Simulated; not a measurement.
**H₂ on a two-dimensional sheet of SiGe of the honeycomb type: a line through an energy map**

How does the energy of H₂ on a two-dimensional sheet of SiGe of the honeycomb type (8 atoms of substrate and one adsorbate in a 2 × 2 cell) vary with distance H9-H10, at height of the H2 axis above the plane of Si1 = 1.09 Å?

Computed with an electronic-structure code (DFT PBE+D3(BJ), scalar-relativistic, plane waves, PAW, unless a step's input says otherwise).

8 further runs of the same task are left out: 8 set aside as unsound or not needed. Runs told in other sessions of the task aren't counted.

### Step 1. The structure to begin with

The structure is monoclinic, space group Cm (No. 8). Conventional cell: a = 13.582 Å, b = 7.841 Å, c = 18.588 Å, α = 90.00°, β = 90.00°, γ = 90.00°. Around Si (site symmetry m) lie 3 Ge at 2.34 Å. Around Si (site symmetry 1) lie 3 Ge at 2.34 Å. Si (site symmetry m) has 2 H at 1.36 to 1.82 Å and 3 Ge at 2.34 Å in its first shell of neighbours. Around Ge (site symmetry m) lie 3 Si at 2.34 Å. Around Ge (site symmetry 1) lie 3 Si at 2.34 Å. Ge (site symmetry m) is surrounded by 2 H at 1.86 to 2.22 Å and 3 Si at 2.34 Å. H (site symmetry m) has 1 H at 0.65 Å in its first shell of neighbours.

Structure file:

```
CELL_PARAMETERS angstrom
7.84130 0.00000 0.00000
-3.92065 6.79077 0.00000
0.00000 0.00000 18.58801
ATOMIC_POSITIONS crystal
Si 0.16667 0.33333 0.24683
Si 0.16667 0.83333 0.24683
Si 0.66667 0.33333 0.24683
Si 0.66667 0.83333 0.24683
Ge 0.33333 0.16667 0.21519
Ge 0.33333 0.66667 0.21519
Ge 0.83333 0.16667 0.21519
Ge 0.83333 0.66667 0.21519
H 0.72607 0.77393 0.30547
H 0.77393 0.72607 0.30547
```

This is the geometry of the first run shown, built on a cell relaxed beforehand with the same method.

### Step 2. What is varied

Atoms count from 1 in the order of the input.

H2 lies flat over one site of a rigid substrate while its bond length and height are varied.

The axes are (1) distance H9-H10: 8 values from 0.650 to 2.650 Å; (2) height of the H2 axis above the plane of Si1: 9 values from 0.45 to 3.60 Å.

Nothing else is relaxed. Points are written as (first, second).

### Step 3. Grid point (0.650 Å, 1.09 Å)

The cell repeats along c, and a dipole correction in the vacuum removes the field between the copies.

File input.yaml:

```yaml
crystal:
  lattice:
    - [7.8413017966, -1.0e-10, 0.0]
    - [-3.9206508982, 6.7907665546, 0.0]
    - [0.0, 0.0, 18.5880098198]
  atoms:
    - { symbol: Si, position: [0.1666666667, 0.3333333333, 0.2468263071] }
    - { symbol: Si, position: [0.1666666667, 0.8333333333, 0.2468263071] }
    - { symbol: Si, position: [0.6666666667, 0.3333333333, 0.2468263071] }
    - { symbol: Si, position: [0.6666666667, 0.8333333333, 0.2468263071] }
    - { symbol: Ge, position: [0.3333333333, 0.1666666667, 0.2151924837] }
    - { symbol: Ge, position: [0.3333333333, 0.6666666667, 0.2151924837] }
    - { symbol: Ge, position: [0.8333333333, 0.1666666667, 0.2151924837] }
    - { symbol: Ge, position: [0.8333333333, 0.6666666667, 0.2151924837] }
    - { symbol: H, position: [0.7260704482, 0.7739295518, 0.3054662589] }
    - { symbol: H, position: [0.7739295518, 0.7260704482, 0.3054662589] }
basis:
  ecutwfc: 420
kpoints:
  mp_grid: { grid: [6, 6, 1] }
hamiltonian:
  xc: pbe
  pseudopotentials: { kind: paw, paw: { folder: soft_1 } }
  dispersion: d3bj
scf:
  occupations: { method: gaussian, width: 0.1 }
output:
  forces: true
  eigenvalues: true
efield:
  axis: 3
  dipole_correction: true
  ramp_width: 0.04
```

The run is started by

```console
> dft run input.yaml --threads 1 --pin off --max-ram 3072MiB --backend cpu --events-out ev --progress --plain --runs-dir out
```

Standard output, shortened:

```text
Warning: RAYON_NUM_THREADS=1 ignored (pool sized by the plan → 1); use --threads N
[...]
Pseudopotentials: kind: paw
Pseudopotential: Si, paw, valence charge 4, recommended cutoff 420 eV (normal), <dir>
Pseudopotential: Ge, paw, valence charge 14, recommended cutoff 420 eV (normal), <dir>
Pseudopotential: H, paw, valence charge 1, recommended cutoff 420 eV (normal), <dir>
Functional definition: PBE
[...]
Crystal: 10 atoms, lattice volume = 989.783 Å³
Basis set: ecut = 420 eV, 19293 PW (Γ), exchange–correlation on 108×108×250 points (8 copies of the dense FFT grid, shifted against one another)
Bands: 47, of which v1, the nominal top of the filled ones, is band 37 counted from 1 (36 counted from 0)
Symmetry: 2 space group operations
Space group: Cm (ITA 8), of the structure as read, at distance tolerance 1.0e-4 Å
k-points: 13 of 36 (time reversal used)
[...]
SCF iter   1: F=—  HF=-19749.240587 eV  |F-HF|=—  |Δ(HF+E_count)|=         —  Δρ=2.31e-2  dr2=4.95e0  ethr=3.10e-3  p=-0.000 e·Å  D=-1.44e-7 V/Å  ΔV_dip=0.00 eV  dr2_dipole=4.41e-4  V_vac-E_F(+/−)=5.78/5.78 eV  ⟨swp⟩=13.3  Hψ=3545  notcnv=0
[...]
SCF iter   9: F=-19747.810256 eV  HF=-19747.810256 eV  |F-HF|=2.22e-7  |Δ(HF+E_count)|=   1.38e-6  Δρ=2.43e-6  dr2=9.34e-8  ethr=1.35e-10  p=0.100 e·Å  D=1.83e-2 V/Å  ΔV_dip=-0.34 eV  dr2_dipole=4.40e-9  V_vac-E_F(+/−)=4.15/4.49 eV  ⟨swp⟩=18.8  Hψ=3967  notcnv=0
[...]
SCF converged after 9 iterations
Free energy (F): -19747.810256 eV
[...]
E sigma→0 (E₀):  -19747.806072 eV
Entropy (-TS):   -0.008367 eV (-0.837 meV/atom)
Fermi energy:    -2.221094 eV
Dipole field:    D = 0.018310 V/Å  (p = 0.100153 e·Å, saw-weighted, corrected)
Work function:   Φ+ = 4.1499 eV   Φ− = 4.4902 eV
Levels:          The Fermi level and band energies are counted from a zero that moves with the ramp; work functions are not
[...]
--- Forces (eV/Å), atoms counted from 1 ---
  atom   1  Si     0.01308857    -0.00755669     0.13099214
  atom   2  Si     0.00243834     0.10888850     0.15616769
  atom   3  Si    -0.09308104    -0.05655591     0.15616769
  atom   4  Si    -3.14835851     1.81770564    -4.38796363
  atom   5  Ge     0.01532659    -0.00884881    -0.16919550
  atom   6  Ge    -0.27509510    -0.32063128    -0.26791059
  atom   7  Ge     0.14012728     0.39855498    -0.26791059
  atom   8  Ge     1.65022585    -0.95275834    -2.08089206
[...]
--- Band table (eV; the first three rows and the last of 13) ---
[...]
```

Run time: 30 s. Hardware: 1 thread of Intel Xeon 6975P-C (Granite Rapids), shared host; peak memory 1 GiB.

Read from this run: work function 4.15 eV (top face), 4.49 eV (bottom face); dipole along +c 0.100 e·Å per cell.

### Step 4. The run at (0.919 Å, 1.09 Å)

input.yaml: that of step 3 with these lines changed.

```diff
@@ -14,4 +14,4 @@
     - { symbol: Ge, position: [0.8333333333, 0.6666666667, 0.2151924837] }
-    - { symbol: H, position: [0.7260704482, 0.7739295518, 0.3054662589] }
-    - { symbol: H, position: [0.7739295518, 0.7260704482, 0.3054662589] }
+    - { symbol: H, position: [0.7161672952, 0.7838327048, 0.3054662589] }
+    - { symbol: H, position: [0.7838327048, 0.7161672952, 0.3054662589] }
 basis:
```

The run is started by

```console
> dft run input.yaml --threads 1 --pin off --max-ram 3072MiB --backend cpu --events-out ev --progress --plain --runs-dir out
```

Standard output, shortened:

```text
Warning: RAYON_NUM_THREADS=1 ignored (pool sized by the plan → 1); use --threads N
[...]
Pseudopotentials: kind: paw
Pseudopotential: Si, paw, valence charge 4, recommended cutoff 420 eV (normal), <dir>
Pseudopotential: Ge, paw, valence charge 14, recommended cutoff 420 eV (normal), <dir>
Pseudopotential: H, paw, valence charge 1, recommended cutoff 420 eV (normal), <dir>
Functional definition: PBE
[...]
Crystal: 10 atoms, lattice volume = 989.783 Å³
Basis set: ecut = 420 eV, 19293 PW (Γ), exchange–correlation on 108×108×250 points (8 copies of the dense FFT grid, shifted against one another)
Bands: 47, of which v1, the nominal top of the filled ones, is band 37 counted from 1 (36 counted from 0)
Symmetry: 2 space group operations
Space group: Cm (ITA 8), of the structure as read, at distance tolerance 1.0e-4 Å
k-points: 13 of 36 (time reversal used)
[...]
SCF converged after 9 iterations
Free energy (F): -19748.528310 eV
[...]
E sigma→0 (E₀):  -19748.523754 eV
Entropy (-TS):   -0.009112 eV (-0.911 meV/atom)
Fermi energy:    -2.372861 eV
Dipole field:    D = 0.009810 V/Å  (p = 0.053661 e·Å, saw-weighted, corrected)
Work function:   Φ+ = 4.3747 eV   Φ− = 4.5571 eV
Levels:          The Fermi level and band energies are counted from a zero that moves with the ramp; work functions are not
[...]
--- Forces (eV/Å), atoms counted from 1 ---
  atom   1  Si    -0.01364146     0.00787590     0.07629216
  atom   2  Si     0.27309919     0.08660840     0.04218901
  atom   3  Si     0.06154453    -0.27981504     0.04218901
  atom   4  Si    -3.46830818     2.00242866    -5.58646728
  atom   5  Ge    -0.00079974     0.00046173    -0.15037785
  atom   6  Ge    -0.46138750    -0.28422234    -0.24588817
  atom   7  Ge     0.01545002     0.54168447    -0.24588817
  atom   8  Ge     1.20395682    -0.69510479    -0.96562921
[...]
--- Band table (eV; the first three rows and the last of 13) ---
[...]
```

It took 26 s on 1 thread of Intel Xeon 6975P-C (Granite Rapids), shared host; peak memory 1 GiB.

From the log: work function 4.37 eV (top face), 4.56 eV (bottom face); dipole along +c 0.054 e·Å per cell.

### Step 5. Grid point (1.495 Å, 1.09 Å)

input.yaml: that of step 4 with these lines changed.

```diff
@@ -14,4 +14,4 @@
     - { symbol: Ge, position: [0.8333333333, 0.6666666667, 0.2151924837] }
-    - { symbol: H, position: [0.7161672952, 0.7838327048, 0.3054662589] }
-    - { symbol: H, position: [0.7838327048, 0.7161672952, 0.3054662589] }
+    - { symbol: H, position: [0.6949620309, 0.8050379691, 0.3054662589] }
+    - { symbol: H, position: [0.8050379691, 0.6949620309, 0.3054662589] }
 basis:
@@ -29,2 +29,6 @@
   eigenvalues: true
+  write_density: true
+  write_potential: true
+  elf: true
+  volumetric_format: npy
 efield:
```

The run is started by

```console
> dft run input.yaml --threads 1 --pin off --max-ram 3072MiB --backend cpu --events-out ev --progress --plain --runs-dir out
```

Standard output:

```text
Warning: RAYON_NUM_THREADS=1 ignored (pool sized by the plan → 1); use --threads N
Engine: dft, x86_64-unknown-linux-gnu
Pseudopotentials: kind: paw
Pseudopotential: Si, paw, valence charge 4, recommended cutoff 420 eV (normal), <dir>
Pseudopotential: Ge, paw, valence charge 14, recommended cutoff 420 eV (normal), <dir>
Pseudopotential: H, paw, valence charge 1, recommended cutoff 420 eV (normal), <dir>
Functional definition: PBE
  parameter kappa = 0.804
  parameter beta = 0.06672455060314922
  exchange = pbe_x(kappa = kappa, mu = beta*pi^2/3)
  correlation = pbe_c(beta = beta)
Crystal: 10 atoms, lattice volume = 989.783 Å³
Basis set: ecut = 420 eV, 19293 PW (Γ), exchange–correlation on 108×108×250 points (8 copies of the dense FFT grid, shifted against one another)
Bands: 47, of which v1, the nominal top of the filled ones, is band 37 counted from 1 (36 counted from 0)
Symmetry: 2 space group operations
Space group: Cm (ITA 8), of the structure as read, at distance tolerance 1.0e-4 Å
k-points: 13 of 36 (time reversal used)
Non-local potential: Si, projectors of the file, l = 0: 2, l = 1: 2, l = 2: 1
Non-local potential: Ge, projectors of the file, l = 0: 2, l = 1: 2, l = 2: 3, l = 3: 1
Non-local potential: H, projectors of the file, l = 0: 2, l = 1: 1
PAW form: soft (Blöchl's): semilocal exchange-correlation on the pseudo side does not see the compensation charge
PAW one-centre angular grid: Si, 110 points (default); XC on 64 Gauss nodes
PAW one-centre angular grid: Ge, 590 points (default); XC on 64 Gauss nodes
PAW one-centre angular grid: H, 110 points (default); XC on 64 Gauss nodes
Initial density: superposition of atomic densities (neutral atoms: chi_scale 0, normalization atom)
Initial wavefunctions: pseudopotential atomic-orbital guess
Functional: x = pbe(κ = 0.804, μ = 0.2195149727645171), c = pbe(β = 0.06672455060314922)
SCF iter   1: F=—  HF=-19750.555569 eV  |F-HF|=—  |Δ(HF+E_count)|=         —  Δρ=2.54e-2  dr2=6.64e0  ethr=3.10e-3  p=-0.000 e·Å  D=-1.44e-7 V/Å  ΔV_dip=0.00 eV  dr2_dipole=2.61e-2  V_vac-E_F(+/−)=5.88/5.88 eV  ⟨swp⟩=13.1  Hψ=3531  notcnv=0
efield: sawtooth ramp at fractional position 0.7403 (placed from the atoms, in the widest stretch of the axis that holds none; the zero of the levels goes with the place), width 0.0400; the density the first Hamiltonian is built on has a dipole p = -0.000 e·Å; the dipole correction subtracts the counter field D = -1.44e-7 V/Å, which shifts the + side's vacuum level by +0.00 eV against the − side's; the planar-averaged density in the ramp window peaks in size at 6.7e-7 e/Å³
preconditioner: auto → Resta (q_TF=auto, 1.771 Å⁻¹)  ε∞=1.8  [insulator: Δε(μ)=0.291 eV  Ē_g=7.575 eV  σ=0.100 eV  W_gap=0.96  n_scr=94 (ndim 8)  ℏωp=6.7 eV  f_vac=0.707  D(μ)=0.21/eV (n_scr^D=0)  ε∞_Penn≈1.8  vacuum switching on, ρ_ref=4.2e-3 e/Å³]
SCF iter   2: F=—  HF=-19748.828658 eV  |F-HF|=—  |Δ(HF+E_count)|=    1.73e0  Δρ=1.04e-2  dr2=1.24e0  ethr=3.10e-3  p=-0.154 e·Å  D=-2.81e-2 V/Å  ΔV_dip=0.52 eV  dr2_dipole=4.40e-2  V_vac-E_F(+/−)=5.46/4.94 eV  ⟨swp⟩=3.5  Hψ=1108  notcnv=0  defer=46
SCF iter   3: F=—  HF=-19748.660842 eV  |F-HF|=—  |Δ(HF+E_count)|=   1.68e-1  Δρ=5.05e-3  dr2=8.07e-1  ethr=1.67e-3  p=0.149 e·Å  D=2.73e-2 V/Å  ΔV_dip=-0.51 eV  dr2_dipole=1.08e-1  V_vac-E_F(+/−)=4.44/4.95 eV  ⟨swp⟩=3.8  Hψ=992  notcnv=0  defer=44
SCF iter   4: F=—  HF=-19748.537345 eV  |F-HF|=—  |Δ(HF+E_count)|=   1.23e-1  Δρ=1.85e-3  dr2=1.07e-1  ethr=1.09e-3  p=-0.056 e·Å  D=-1.03e-2 V/Å  ΔV_dip=0.19 eV  dr2_dipole=1.02e-2  V_vac-E_F(+/−)=4.67/4.48 eV  ⟨swp⟩=3.4  Hψ=908  notcnv=0  defer=44
SCF iter   5: F=—  HF=-19748.522845 eV  |F-HF|=—  |Δ(HF+E_count)|=   1.45e-2  Δρ=7.15e-4  dr2=5.32e-3  ethr=1.45e-4  p=-0.010 e·Å  D=-1.80e-3 V/Å  ΔV_dip=0.03 eV  dr2_dipole=9.12e-6  V_vac-E_F(+/−)=4.53/4.50 eV  ⟨swp⟩=2.2  Hψ=775  notcnv=0  defer=42
SCF iter   6: F=—  HF=-19748.523599 eV  |F-HF|=—  |Δ(HF+E_count)|=   7.54e-4  Δρ=2.09e-4  dr2=6.15e-4  ethr=7.20e-6  p=-0.006 e·Å  D=-1.02e-3 V/Å  ΔV_dip=0.02 eV  dr2_dipole=2.75e-6  V_vac-E_F(+/−)=4.49/4.47 eV  ⟨swp⟩=2.0  Hψ=763  notcnv=0  defer=42
SCF iter   7: F=—  HF=-19748.523780 eV  |F-HF|=—  |Δ(HF+E_count)|=   1.81e-4  Δρ=7.58e-5  dr2=1.10e-4  ethr=8.31e-7  p=-0.007 e·Å  D=-1.21e-3 V/Å  ΔV_dip=0.02 eV  dr2_dipole=2.23e-9  V_vac-E_F(+/−)=4.48/4.46 eV  ⟨swp⟩=2.4  Hψ=907  notcnv=0  defer=42
SCF iter   8: F=—  HF=-19748.523809 eV  |F-HF|=—  |Δ(HF+E_count)|=   2.88e-5  Δρ=2.53e-5  dr2=1.04e-5  ethr=1.49e-7  p=-0.007 e·Å  D=-1.22e-3 V/Å  ΔV_dip=0.02 eV  dr2_dipole=4.41e-8  V_vac-E_F(+/−)=4.48/4.45 eV  ⟨swp⟩=2.1  Hψ=763  notcnv=0  defer=42
SCF iter   9: F=—  HF=-19748.523830 eV  |F-HF|=—  |Δ(HF+E_count)|=   2.06e-5  Δρ=8.39e-6  dr2=9.62e-7  ethr=1.40e-8  p=-0.007 e·Å  D=-1.20e-3 V/Å  ΔV_dip=0.02 eV  dr2_dipole=2.45e-9  V_vac-E_F(+/−)=4.47/4.45 eV  ⟨swp⟩=2.0  Hψ=788  notcnv=0  defer=42
SCF iter  10: F=—  HF=-19748.523830 eV  |F-HF|=—  |Δ(HF+E_count)|=   6.27e-7  Δρ=3.24e-6  dr2=1.69e-7  ethr=1.30e-9  p=-0.007 e·Å  D=-1.19e-3 V/Å  ΔV_dip=0.02 eV  dr2_dipole=8.48e-11  V_vac-E_F(+/−)=4.47/4.45 eV  ⟨swp⟩=2.1  Hψ=1031  notcnv=0  defer=42
SCF iter  11: F=-19748.523831 eV  HF=-19748.523831 eV  |F-HF|=2.71e-9  |Δ(HF+E_count)|=   8.66e-8  Δρ=1.16e-6  dr2=2.38e-8  ethr=1.35e-10  p=-0.007 e·Å  D=-1.20e-3 V/Å  ΔV_dip=0.02 eV  dr2_dipole=1.18e-10  V_vac-E_F(+/−)=4.47/4.45 eV  ⟨swp⟩=24.5  Hψ=5671  notcnv=0
SCF 1 converged in 11 iterations: F = -19748.523831 eV  dr2 = 2.38e-8
SCF converged after 11 iterations
Free energy (F): -19748.523831 eV
Harris-Foulkes:  -19748.523831 eV  (|F-HF|=2.71e-9)
Internal energy: -19748.520259 eV  (E = F + TS)
E sigma→0 (E₀):  -19748.522045 eV
Entropy (-TS):   -0.003571 eV (-0.357 meV/atom)
Fermi energy:    -2.383167 eV
Dipole field:    D = -0.001189 V/Å  (p = -0.006505 e·Å, saw-weighted, corrected)
Work function:   Φ+ = 4.4736 eV   Φ− = 4.4515 eV
Levels:          The Fermi level and band energies are counted from a zero that moves with the ramp; work functions are not
--- Per-component energies (eV) ---
  E_band       = -1321.054591
  E_kinetic    = 559.399335
  E_local      = -32217.882209  (includes V_loc(G=0)·N_el)
  E_nonlocal   = 963.154211
  E_hartree    = 15505.464037
  E_xc         = -527.331465
  E_vxc        = -469.620784  (∫ρ·V_xc dr)
  E_paw        = -10096.692567  (= ΣΔE_a)
  E_vpaw       = -1166.968684  (= ΣTr[D̂ρ^β])
  E_aug_tail   = -0.002027  (compensation charges beyond the density's cutoff)
  E_efield     = 0.000004  (sawtooth field / dipole correction)
  E_vefield    = -0.058647  (∫n·V_field dr)
  E_ewald      = 6066.780132
  E_disp       = -1.409710  (pairwise vdW)
  E_smearing   = -0.003571  (= −TS)
  E_closure    = -0.000000  (closes the sum)
  Σ components = -19748.523831   (vs F -19748.523831, Δ=0.00e0)
--- Forces (eV/Å), atoms counted from 1 ---
  atom   1  Si    -0.01440211     0.00831506    -0.01504820
  atom   2  Si     0.69595957     0.06583958    -0.12534320
  atom   3  Si     0.29096104    -0.63563846    -0.12534320
  atom   4  Si    -3.81662681     2.20353051   -11.17214812
  atom   5  Ge    -0.04932769     0.02847936    -0.09031762
  atom   6  Ge    -0.65786697    -0.14754899    -0.21537580
  atom   7  Ge    -0.20115231     0.64350401    -0.21537580
  atom   8  Ge     0.47545606    -0.27450468     0.36588215
  atom   9  H      2.14063644    -1.23589703    12.35806398
  atom  10  H      1.13637961    -0.65608907    -0.76504053
  max |Σ_I F_I| component: 4.63e-5 eV/Å
--- Band table (eV; the first three rows and the last of 13) ---
  k-point 0: bands = ["-26.7553", "-26.7283", "-26.7250", "-26.7014", "-26.6960", "-26.6694", "-26.6607", "-26.6601", "-26.6550", "-26.6488", "-26.6469", "-26.6454", "-26.6320", "-26.6293", "-26.6258", "-26.6191", "-26.6061", "-26.6018", "-26.5862", "-26.5810", "-14.1737", "-12.3897", "-11.7821", "-11.5339", "-10.4247", "-9.7155", "-9.6875", "-7.7009", "-5.1769", "-5.0575", "-4.7577", "-4.7121", "-4.5400", "-3.4783", "-3.2437", "-3.2258", "-2.8448", "-2.3010", "-1.8118", "-1.4709", "-1.0271", "-1.0198", "-0.9617", "-0.3242", "1.0382", "1.0500", "1.4378"]
  k-point 1: bands = ["-26.7552", "-26.7283", "-26.7250", "-26.7014", "-26.6959", "-26.6694", "-26.6607", "-26.6597", "-26.6553", "-26.6487", "-26.6470", "-26.6455", "-26.6318", "-26.6295", "-26.6258", "-26.6190", "-26.6060", "-26.6022", "-26.5859", "-26.5813", "-14.1168", "-12.5117", "-11.8175", "-11.7014", "-10.3538", "-9.6026", "-9.2783", "-7.6491", "-5.3995", "-5.1608", "-4.9685", "-4.9306", "-4.5889", "-3.8870", "-3.5975", "-3.3876", "-2.6641", "-2.2447", "-1.5915", "-1.1712", "-0.7119", "-0.4927", "-0.4261", "-0.2240", "0.9946", "1.3218", "1.3874"]
  k-point 2: bands = ["-26.7551", "-26.7282", "-26.7250", "-26.7013", "-26.6958", "-26.6694", "-26.6607", "-26.6587", "-26.6562", "-26.6484", "-26.6473", "-26.6456", "-26.6314", "-26.6300", "-26.6257", "-26.6189", "-26.6056", "-26.6030", "-26.5850", "-26.5824", "-13.9721", "-12.8014", "-11.9286", "-11.8559", "-10.2037", "-9.3537", "-8.4510", "-7.4732", "-5.9186", "-5.7695", "-5.6437", "-4.9899", "-4.5195", "-4.3658", "-3.8513", "-3.7033", "-2.5337", "-2.0951", "-1.2033", "-0.7690", "-0.3076", "-0.1437", "0.3739", "0.8391", "1.1523", "1.7735", "2.0467"]
  k-point 12: bands = ["-26.7552", "-26.7281", "-26.7249", "-26.7011", "-26.6959", "-26.6690", "-26.6604", "-26.6601", "-26.6550", "-26.6484", "-26.6472", "-26.6461", "-26.6320", "-26.6294", "-26.6254", "-26.6183", "-26.6069", "-26.6029", "-26.5863", "-26.5811", "-13.8275", "-13.0544", "-12.1851", "-11.6821", "-9.9071", "-9.1405", "-8.4374", "-7.1620", "-6.5186", "-6.0379", "-5.8739", "-5.2448", "-4.1939", "-4.1643", "-4.1017", "-3.4889", "-3.2547", "-1.3358", "-1.1091", "-0.6552", "-0.4040", "-0.0061", "0.2289", "1.5681", "2.0574", "2.0970", "2.2424"]
```

Run time: 42 s. Hardware: 1 thread of Intel Xeon 6975P-C (Granite Rapids), shared host; peak memory 1.1 GiB.

Read from this run: work function 4.47 eV (top face), 4.45 eV (bottom face); gap on the mesh 0.18 eV, too small against the smearing to count; dipole along +c -0.007 e·Å per cell.

The maps below are laid out on this run's own conventional cell (a, b, c = 13.582, 7.841, 18.588 Å).

Density in a lattice plane of the grid's cell (edges 13.58 and 18.59 Å, at 0.250 of the third edge), which holds Si and Ge and H.

Ten even steps from ' ' (0.00 e/Å³) to '@' (7.52 e/Å³):
```
                                    
                                    
                                    
              @@@@              @@@@
              ....              ....
                ..  --              
                                    
                                    
                                    
                                    
                                    
                                    
                                    
                                    
                                    
                                    
                                    
                                    
                                    
                                    
```
Columns run along the first of these edges and rows up along the second, over one cell in 18 and 20 even steps from the bottom left corner. Atoms in the plane (fractional): Si at (0.08, 0.75), Si at (0.58, 0.75), Ge at (0.92, 0.78), Ge at (0.42, 0.78), H at (0.56, 0.69), H at (0.44, 0.69).

ELF in the same plane.

Ten even steps from '0' (0.00) to '9' (1.00):
```
000000000000000000
100000022000000133
522100466510000466
765300522875300422
854500323623500333
788500189398200133
244100079097000000
000000000000000000
000000000000000000
000000000000000000
000000000000000000
000000000000000000
000000000000000000
000000000000000000
000000000000000000
000000000000000000
000000000000000000
000000000000000000
000000000000000000
000000000000000000
```
Columns run along the first of these edges and rows up along the second, over one cell in 18 and 20 even steps from the bottom left corner. Atoms in the plane (fractional): Si at (0.08, 0.75), Si at (0.58, 0.75), Ge at (0.92, 0.78), Ge at (0.42, 0.78), H at (0.56, 0.69), H at (0.44, 0.69).

Both are smooth fields of the valence electrons: close to the nuclei they are not physical.

Outside the cores ELF peaks at 1.00 at H; 0.93 on the Si–Ge line, 0.9 Å from Si; 0.89 beside Si, off the lines to its neighbours, 1.0 Å from Si.

[end of part 1 of 2]
